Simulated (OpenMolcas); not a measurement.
# Ho²⁺ among point charges: CASSCF levels and susceptibility

How does a field of 6 point charges split the states of Ho²⁺, and what χT follows?

The numbers are computed with OpenMolcas 26.06 (state-averaged CASSCF, spin-orbit coupling by RASSI with atomic mean-field integrals), except any that are marked as measured or tabulated.

### Step 1. The system

* Species: Ho²⁺ (holmium, Z = 67, 65 electrons)
* Basis: ANO-RCC-VDZP [7s6p4d2f1g], 68 functions
* Scalar Hamiltonian: DKH2, point nucleus
* Inactive shells: 1s 2s 2p 3s 3p 3d 4s 4p 4d 5s 5p
* Active space: 11 electrons in 7 orbitals (4f)
* Some configurations of this space: 4f11
* Orbitals: optimised for the highest spin of each parity, averaged over all roots

The outer shells:

4f11
```
4f [↑↓][↑↓][↑↓][↑↓][↑ ][↑ ][↑ ]
```

The ion sits among 6 point charges of -0.5 e arranged as an octahedron (Oh), 3.08 Å from the ion.

Each step is its own input file, run in one work folder so that later steps find the files of earlier ones. Labels, J, g values, rates, χT and fits are worked out afterwards by a script from the matrices that RASSI stores. The input lists half of the charges; inversion (Group=XYZ) makes the rest.

### Step 2. Basis and integrals

a.inp

```
&GATEWAY
Coord
1

Ho 0.0 0.0 0.0
Basis=ANO-RCC-VDZP
Group=XYZ
NoMove
AngMom=0.0 0.0 0.0
AMFI
XField
3 Angstrom 0
3.080000 0.000000 0.000000 -0.500000
0.000000 3.080000 0.000000 -0.500000
0.000000 0.000000 3.080000 -0.500000
&SEWARD
```

Launch:

```
$ OMP_NUM_THREADS=1 MOLCAS_MEM=2252 MOLCAS_PROJECT=a pymolcas a.inp > a.log
```

Standard output:

```text
Basis set label: HO.ANO-RCC...7S6P4D2F1G.

      Electronic valence basis set:
      ------------------
      Associated Effective Charge  67.000000 au
      Associated Actual Charge     67.000000 au
      Nuclear Model: Point charge

      Shell  nPrim  nBasis  Cartesian Spherical Contaminant
         s      25       7        X
         p      22       6        X
         d      15       4                 X
         f      11       2                 X
         g       4       1                 X
                  Relativistic Douglas-Kroll-Hess integrals:
                    - DKH order of Hamiltonian: 2
                    - DKH order of Properties : 0
                  Atomic mean-field integrals
```

### Step 3. CASSCF: quartets of odd parity, 35 roots

a.inp

```
&RASSCF
FileOrb=start.orb
Symmetry=2
Spin=4
nActEl=11 0 0
Inactive=15 12
Ras2=0 7
CIRoot=35 35 1
SDav=35
CIMx=300
Iter=120 100
PrWF=0.3
OrbListing=Nothing
MaxOrb=0
>>> COPY $Project.JobIph JOB001
```

Launch:

```
$ OMP_NUM_THREADS=1 MOLCAS_MEM=2252 MOLCAS_PROJECT=a pymolcas a.inp > a.log
```

start.orb holds the contracted functions of the basis, ordered by shell, or the orbitals of the step before.

Standard output (excerpt; [...] marks lines left out):

```text
[...]
      Number of active orbitals                  7
[...]
      Spin quantum number                      1.5
[...]
      Active orbitals                            0   7
[...]
      Number of CSFs                            35
      Number of root(s) required                35
[...]
      Convergence after 10 iterations
[...]
      Natural orbitals and occupation numbers for root  1
      sym 2:   1.503563   1.792902   1.565469   1.503563   1.565469   1.503563   1.565469
      Natural orbitals and occupation numbers for root  2
      sym 2:   1.388716   1.923266   1.477748   1.199416   1.813947   1.635541   1.561366
      Natural orbitals and occupation numbers for root  3
      sym 2:   1.515972   1.768093   1.798445   1.322231   1.499652   1.459950   1.635658
::    RASSCF root number  1 Total energy: -12605.28502830
::    RASSCF root number  2 Total energy: -12605.28501150
::    RASSCF root number  3 Total energy: -12605.28501150
[...]
::    RASSCF root number 27 Total energy: -12605.16447467
::    RASSCF root number 28 Total energy: -12605.16433140
::    RASSCF root number 29 Total energy: -12605.16433140
::    RASSCF root number 30 Total energy: -12605.16433140
```

### Step 4. CASSCF: doublets of odd parity, 112 roots

a.inp

```
&RASSCF
FileOrb=start.orb
Symmetry=2
Spin=2
nActEl=11 0 0
Inactive=15 12
Ras2=0 7
CIRoot=112 112 1
SDav=112
CIMx=300
Iter=120 100
PrWF=0.3
OrbListing=Nothing
MaxOrb=0
CIOnly
>>> COPY $Project.JobIph JOB002
```

Standard output (excerpt; [...] marks lines left out):

```text
[...]
      Number of active orbitals                  7
[...]
      Spin quantum number                      0.5
[...]
      Active orbitals                            0   7
[...]
      Number of CSFs                           112
      Number of root(s) required               112
[...]
      Natural orbitals and occupation numbers for root  1
      sym 2:   1.560734   1.525031   1.598446   1.556453   1.579378   1.597559   1.582400
      Natural orbitals and occupation numbers for root  2
      sym 2:   1.600687   1.527885   1.602779   1.562009   1.577930   1.572119   1.556591
      Natural orbitals and occupation numbers for root  3
      sym 2:   1.602930   1.527565   1.562393   1.573423   1.599543   1.578392   1.555753
::    RASSCF root number  1 Total energy: -12605.20991574
::    RASSCF root number  2 Total energy: -12605.20991574
::    RASSCF root number  3 Total energy: -12605.20991574
[...]
::    RASSCF root number 27 Total energy: -12605.17154661
::    RASSCF root number 28 Total energy: -12605.17154661
::    RASSCF root number 29 Total energy: -12605.17151664
::    RASSCF root number 30 Total energy: -12605.17143218
```

CIOnly: the orbitals of an earlier block are kept, and only the CI is solved.

### Step 5. State interaction with spin-orbit coupling

a.inp

```
&RASSI
NrOfJobIphs=2 35 73
1 2 3 4 5 6 7 8 9 10 11 12 13 14 15 16 17 18 19 20 21 22 23 24 25 26 27
28 29 30 31 32 33 34 35
1 2 3 4 5 6 7 8 9 10 11 12 13 14 15 16 17 18 19 20 21 22 23 24 25 26 27
28 29 30 31 32 33 34 35 36 37 38 39 40 41 42 43 44 45 46 47 48 49 50 51
52 53 54 55 56 57 58 59 60 61 62 63 64 65 66 67 68 69 70 71 72 73
IphNames
JOB001
JOB002
EJob
SpinOrbit
DIPRint=1.0
SOCoupling=1000.0
Subsets=2
Property=9
'ANGMOM' 1 'ANGMOM' 2 'ANGMOM' 3 'MLTPL  1' 1 'MLTPL  1' 2 'MLTPL  1' 3
'AMFI' 1 'AMFI' 2 'AMFI' 3
SOProperty=3
'ANGMOM' 1 'ANGMOM' 2 'ANGMOM' 3
```

Standard output (excerpt; [...] marks lines left out):

```text
SPIN-FREE ENERGIES:
  (Shifted by EMIN (a.u.) =     -12605.2850282968)
 SF State       Relative EMIN(au)   Rel lowest level(eV)    D:o, cm**(-1)      L_eff
     1             0.0000000000        0.0000000000              0.0000         6.0
     2             0.0000167925        0.0004569482              3.6855         6.0
     3             0.0000167925        0.0004569482              3.6855         6.0
     4             0.0000167925        0.0004569482              3.6855         6.0
     5             0.0000311367        0.0008472718              6.8337         6.0
     6             0.0000311367        0.0008472718              6.8337         6.0
     7             0.0000311367        0.0008472718              6.8337         6.0
     8             0.0001292860        0.0035180516             28.3750         6.0
     9             0.0001325908        0.0036079793             29.1003         6.0
    10             0.0001325908        0.0036079793             29.1003         6.0
[...]
Eigenvalues of complex Hamiltonian:
   -----------------------------------
  (Shifted by EMIN (a.u.) =     -12605.2850282968)
 SO State       Relative EMIN(au)   Rel lowest level(eV)    D:o, cm**(-1)     J-value
     1            -0.0306685276        0.0000000001              0.0000         5.8
     2            -0.0306685276        0.0000000000              0.0000         6.3
     3            -0.0306685276        0.0000000001              0.0000         5.8
     4            -0.0306685276        0.0000000000              0.0000         6.2
     5            -0.0306424750        0.0007089265              5.7179         5.8
     6            -0.0306424750        0.0007089265              5.7179         5.8
     7            -0.0306424750        0.0007089264              5.7179         6.3
     8            -0.0306424750        0.0007089264              5.7179         6.3
     9            -0.0306297614        0.0010548824              8.5082         6.0
    10            -0.0306297614        0.0010548824              8.5082         6.0
    11            -0.0305515419        0.0031833441             25.6754         5.6
[...]
```

These steps: 27 s of run time, 1 thread, shared host.

States without spin-orbit coupling:

```tsv
state	degeneracy	E (cm-1)	free-ion L (%)
4A1	1	0	I (100)
4T1	3	4	I (100)
4T2	3	7	I (100)
4A2	1	28	I (100)
quartet	5	29	I (100)
2T1	3	16485	H (100)
2T2	3	16488	H (100)
2E	2	16493	H (100)
2T1	3	16494	H (100)
4A2	1	16819	F (100)
4T2	3	16839	F (100)
4A1	1	16845	S (100)
4T1	3	16859	F (100)
2A1	1	21967	G (100)
2T1	3	21971	G (100)
2E	2	21974	G (100)
2T2	3	21983	G (100)
2T1	3	24897	K (100)
2E	2	24903	K (100)
2T2	3	24906	K (100)
2A2	1	24913	K (100)
2T2	3	24931	K (100)
2T1	3	24934	K (100)
4A1	1	26428	G (100)
```

With spin-orbit coupling:

```
E (cm-1)  Degeneracy  Label  2S+1     J  abs mJ (%)               g
     0.0           4     Γ8     4  7.50   11/2 (43)                
     5.7           4     Γ8     4  7.50    7/2 (34)                
     8.5           2     Γ7     4  7.50   13/2 (40)  6.79 6.79 6.79
    25.7           4     Γ8     4  7.50   15/2 (33)                
    25.9           2     Γ6     4  7.50    1/2 (52)  5.99 5.99 5.99
    5518           2     Γ6     4  6.50    9/2 (69)  5.54 5.54 5.54
    5521           4     Γ8     4  6.50    7/2 (35)                
    5524           2     Γ7     4  6.50    5/2 (45)  3.12 3.12 3.12
    5536           2     Γ7     4  6.50    3/2 (48)  3.86 3.86 3.86
    5538           4     Γ8     4  6.50    1/2 (42)                
    9074           2     Γ6     4  5.50    7/2 (73)  3.58 3.58 3.58
    9076           4     Γ8     4  5.50    9/2 (41)                
    9085           2     Γ7     4  5.50    3/2 (46)  3.58 3.58 3.58
    9087           4     Γ8     4  5.50    1/2 (44)                
   11569           4     Γ8     4  4.50    7/2 (46)                
   11583           4     Γ8     4  4.50    3/2 (36)                
   11585           2     Γ6     4  4.50    1/2 (58)  2.83 2.83 2.83
   17461           4     Γ8     4  4.50    7/2 (45)                
   17469           4     Γ8     4  4.50    3/2 (38)                
   17473           2     Γ6     4  4.50    1/2 (58)  4.50 4.50 4.50
   20531           4     Γ8     2  5.50    1/2 (43)                
   20534           2     Γ7     2  5.50    3/2 (46)  4.03 4.03 4.03
   20541           4     Γ8     2  5.50    9/2 (40)                
   20543           2     Γ6     2  5.50    7/2 (73)  4.03 4.03 4.03
```

The table of states holds 24 of 44 computed; the rest, higher up, is left out. Principal g values are given for doublets only; a zero marks a field direction without first-order Zeeman splitting.

Powder χT (cm³ K/mol): 9.49 at 2 K, 10.61 at 5 K, 11.07 at 10 K, 11.30 at 20 K, 11.41 at 50 K, 11.43 at 100 K, 11.44 at 150 K, 11.44 at 200 K, 11.45 at 250 K, 11.45 at 300 K.

Stevens parameters of the J = 15/2 multiplet, 26 cm⁻¹ wide (cm⁻¹): B40 = 8.003e-04, B44 = 4.001e-03, B60 = 5.595e-07, B64 = -1.175e-05.

Orbitals of the lowest block (energies include the constant potential of the surroundings):

```tsv
shell	space	energy (hartree)	mean occupation	⟨r²⟩ (bohr²)
1s	inactive	-2051.1554	2.000	0.000555
2s	inactive	-347.8825	2.000	0.00908
2p	inactive	-308.8604	6.000	0.00737
3s	inactive	-79.6538	2.000	0.0600
3p	inactive	-67.4133	6.000	0.0602
3d	inactive	-51.4664	10.000	0.0506
4s	inactive	-16.6511	2.000	0.305
4p	inactive	-12.5130	6.000	0.344
4d	inactive	-6.7271	10.000	0.417
4f	RAS2		11.000	0.849
5s	inactive	-2.2343	2.000	1.92
5p	inactive	-1.1690	6.000	2.66
```

### Step 6. Outcome

| quantity | value |
| --- | --- |
| method | CASSCF |
| spin-free ground state | 4A1, 1-fold in its orbital part |
| first state of the same spin within the active space | 4T1 at 3.69 cm⁻¹ |
| lowest level | 4-fold Γ8 |
| next level | 5.7 cm⁻¹ |
| χT at 300 K | 11.45 cm³ K/mol |
| effective moment at 300 K | 9.57 μB |

**Reading.** The spin-free ground state (4A1) comes to 100 % from free-ion I terms and keeps the highest spin of the shell. The doublets rest on orbitals optimised for another spin in at least one step, which raises them against the optimised states. Not all states of the active space went into the spin-orbit step. High states of lower spin are left out of the spin-orbit mixing, and CASSCF puts spin-flip levels too high. This is an electrostatic model: the charges have no orbitals.

The OpenMolcas run behind this took 27 s (wall time) on one thread (processor not recorded).
